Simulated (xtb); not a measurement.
# GFN2-xTB run of CH3BF2O− (SMILES [BH2-]OC(F)F)

What is the vertical ionisation energy of CH3BF2O− at GFN2-xTB? 

Program for the calculation: xtb 6.7.1 later snapshot.

## 1. The molecule

The species is CH3BF2O− (8 atoms), meant as a doublet with charge -1. As SMILES, `[BH2-]OC(F)F`. Geometry: relaxed at GFN2-xTB. This is one conformer, not always the lowest.

Bond lengths: B1–O2 1.597 Å, O2–C3 1.258 Å, C3–F4 1.437 Å, C3–F5 1.417 Å, B1–H6 1.210 Å, B1–H7 1.216 Å, C3–H8 1.110 Å. Angles: B1–O2–C3 116.2°, O2–C3–F4 114.5°, O2–C3–F5 113.3°, F4–C3–F5 99.0°, O2–B1–H6 109.6°, O2–B1–H7 109.1°, O2–C3–H8 119.3°, F4–C3–H8 103.6°, F5–C3–H8 104.8°, H6–B1–H7 115.0°.

## 2. The charge distribution at GFN2-xTB

File xcontrol:

```
$cube
   step=0.35
$write
   density=true
   spin density=true
$end
```

File start.xyz:

```xyz
8
start
B     -0.818100     1.338610     0.076470
O      0.139690     0.305440     0.827670
C      0.573680    -0.651470     0.136430
F      0.061010    -1.939790     0.514390
F      1.955960    -0.899210     0.327750
H     -1.960730     0.943380     0.127960
H     -0.390900     1.532610    -1.045750
H      0.439390    -0.629580    -0.964920
```

Run with:

```sh
$ xtb start.xyz -c -1 --uhf 1 --gfn 2 -I xcontrol -P 1 > run.log
```

Log (excerpt; [...] marks lines left out):

```text
* xtb version 6.7.1
[...]
          :  # basis functions                  23          :
[...]
          :  # electrons                        31          :
[...]
          :  Hamiltonian                  GFN2-xTB          :
[...]
          :  net charge                         -1          :
          :  unpaired electrons                  1          :
[...]
   *** convergence criteria satisfied after 11 iterations ***
[...]
         ::                     SUMMARY                     ::
         :::::::::::::::::::::::::::::::::::::::::::::::::::::
         :: total energy             -18.605771751609 Eh    ::
         :: gradient norm              0.000621222479 Eh/a0 ::
         :: HOMO-LUMO gap              5.028065026989 eV    ::
         ::.................................................::
         :: SCC energy               -18.673099371435 Eh    ::
         :: -> isotropic ES            0.195789114711 Eh    ::
         :: -> anisotropic ES         -0.003862775825 Eh    ::
         :: -> anisotropic XC         -0.011702875430 Eh    ::
         :: -> dispersion             -0.004576498470 Eh    ::
         :: repulsion energy           0.067327619826 Eh    ::
         :: add. restraining           0.000000000000 Eh    ::
         :: total charge              -1.000000000000 e     ::
         :::::::::::::::::::::::::::::::::::::::::::::::::::::
[...]
        16        1.0000           -0.0203730              -0.5544 (HOMO)
        17                          0.1644050               4.4737 (LUMO)
[...]
     #   Z          covCN         q      C6AA      α(0)
     1   5          2.594     0.159    19.589     7.521
     2   8          1.595    -0.431    21.493     6.257
     3   6          3.352     0.459    17.415     6.572
     4   9          0.781    -0.332    12.687     4.207
     5   9          0.783    -0.317    12.514     4.179
     6   1          0.921    -0.251    15.613     6.180
     7   1          0.917    -0.272    18.206     6.673
     8   1          0.922    -0.016     3.351     2.863
[...]
     #   Z sym  total        # sym  WBO       # sym  WBO       # sym  WBO
 ---------------------------------------------------------------------------
     1   5      2.491 --     6      0.925     7      0.911     2      0.601
     2   8      2.076 --     3      1.288     1      0.601
     3   6      3.878 --     2      1.288     8      0.927     5      0.831
                             4      0.806
     4   9      0.944 --     3      0.806
     5   9      0.960 --     3      0.831
     6   1      0.937 --     1      0.925
     7   1      0.926 --     1      0.911
     8   1      1.000 --     3      0.927
 ---------------------------------------------------------------------------
[...]
molecular dipole:
                 x           y           z       tot (Debye)
 q only:        0.048       0.125      -0.546
   full:        0.177      -0.317      -0.815       2.268
molecular quadrupole (traceless):
[...]
          | TOTAL ENERGY              -18.605771751609 Eh   |
          | GRADIENT NORM               0.000621222479 Eh/α |
          | HOMO-LUMO GAP               5.028065026989 eV   |
           -------------------------------------------------
[...]
```

Standard error:

```text
normal termination of xtb
```

It took 0.71 s on 1 thread of Arm Neoverse N1, shared host.

Atomic charges (e):

```csv
atom,Mulliken
B1,+0.159
O2,-0.431
C3,+0.459
F4,-0.332
F5,-0.317
H6,-0.251
H7,-0.272
H8,-0.016
```

## 3. Singlet neutral CH3BF2O

File detailed.inp:

```
$cube
   step=0.4
$write
   density=true
   spin density=true
$end
```

File struc.xyz:

```xyz
8

B     -0.81810     1.33861     0.07647
O      0.13969     0.30544     0.82767
C      0.57368    -0.65147     0.13643
F      0.06101    -1.93979     0.51439
F      1.95596    -0.89921     0.32775
H     -1.96073     0.94338     0.12796
H     -0.39090     1.53261    -1.04575
H      0.43939    -0.62958    -0.96492
```

Run with:

```sh
$ xtb --sp --gfn 2 -I detailed.inp -- struc.xyz | tee struc.out
```

Log (excerpt; [...] marks lines left out):

```text
* xtb version 6.7.1
[...]
          :  # basis functions                  23          :
[...]
          :  # electrons                        30          :
[...]
          :  Hamiltonian                  GFN2-xTB          :
[...]
          :  net charge                          0          :
          :  unpaired electrons                  0          :
[...]
   *** convergence criteria satisfied after 12 iterations ***
[...]
         ::                     SUMMARY                     ::
         :::::::::::::::::::::::::::::::::::::::::::::::::::::
         :: total energy             -18.411997118901 Eh    ::
         :: gradient norm              0.152828126090 Eh/a0 ::
         :: HOMO-LUMO gap              2.976385470042 eV    ::
         ::.................................................::
         :: SCC energy               -18.479324738726 Eh    ::
         :: -> isotropic ES            0.075780098867 Eh    ::
         :: -> anisotropic ES          0.001267571207 Eh    ::
         :: -> anisotropic XC         -0.014375912334 Eh    ::
         :: -> dispersion             -0.002978174078 Eh    ::
         :: repulsion energy           0.067327619826 Eh    ::
         :: add. restraining           0.000000000000 Eh    ::
         :: total charge              -0.000000000000 e     ::
         :::::::::::::::::::::::::::::::::::::::::::::::::::::
[...]
        15        2.0000           -0.4756312             -12.9426 (HOMO)
        16                         -0.3662511              -9.9662 (LUMO)
[...]
     #   Z          covCN         q      C6AA      α(0)
     1   5          2.594     0.369    16.646     6.933
     2   8          1.595    -0.311    19.241     5.920
     3   6          3.352     0.435    17.745     6.634
     4   9          0.781    -0.255    11.820     4.061
     5   9          0.783    -0.242    11.677     4.036
     6   1          0.921    -0.002     3.088     2.748
     7   1          0.917    -0.028     3.598     2.967
     8   1          0.922     0.034     2.535     2.490
[...]
          | TOTAL ENERGY              -18.411997118901 Eh   |
          | GRADIENT NORM               0.152828126090 Eh/α |
          | HOMO-LUMO GAP               2.976385470042 eV   |
           -------------------------------------------------
[...]
```

Standard error:

```text
normal termination of xtb
```

Wall time 0.42 s (1 thread of Arm Neoverse N1, shared host).

Atomic charges (e):

```
atom  Mulliken
  B1    +0.369
  O2    -0.311
  C3    +0.435
  F4    -0.255
  F5    -0.242
  H6    -0.002
  H7    -0.028
  H8    +0.034
```

## 4. What came out

At GFN2-xTB:

```
                                               quantity          value
                         doublet CH3BF2O−: total energy   -18.60577 Eh
          doublet CH3BF2O−: HOMO energy (partly filled)       -0.55 eV
                          doublet CH3BF2O−: LUMO energy        4.47 eV
                    doublet CH3BF2O−: dispersion energy  -12.02 kJ/mol
       doublet CH3BF2O−: mean polarisability (D4 model)     44.5 bohr³
                  singlet neutral CH3BF2O: total energy   -18.41200 Eh
                 singlet neutral CH3BF2O: dipole moment         5.28 D
                   singlet neutral CH3BF2O: HOMO energy      -12.94 eV
                   singlet neutral CH3BF2O: LUMO energy       -9.97 eV
                 singlet neutral CH3BF2O: HOMO–LUMO gap        2.98 eV
             singlet neutral CH3BF2O: dispersion energy   -7.82 kJ/mol
singlet neutral CH3BF2O: mean polarisability (D4 model)     35.8 bohr³
    vertical detachment energy (to the singlet neutral)       5.273 eV
```

In words: The vertical ionisation energy comes to 5.27 eV (122 kcal/mol). Only the singlet of the ionised species was computed; a triplet could lie lower. No empirical shift is applied, and without it xTB methods put this difference several eV too high.
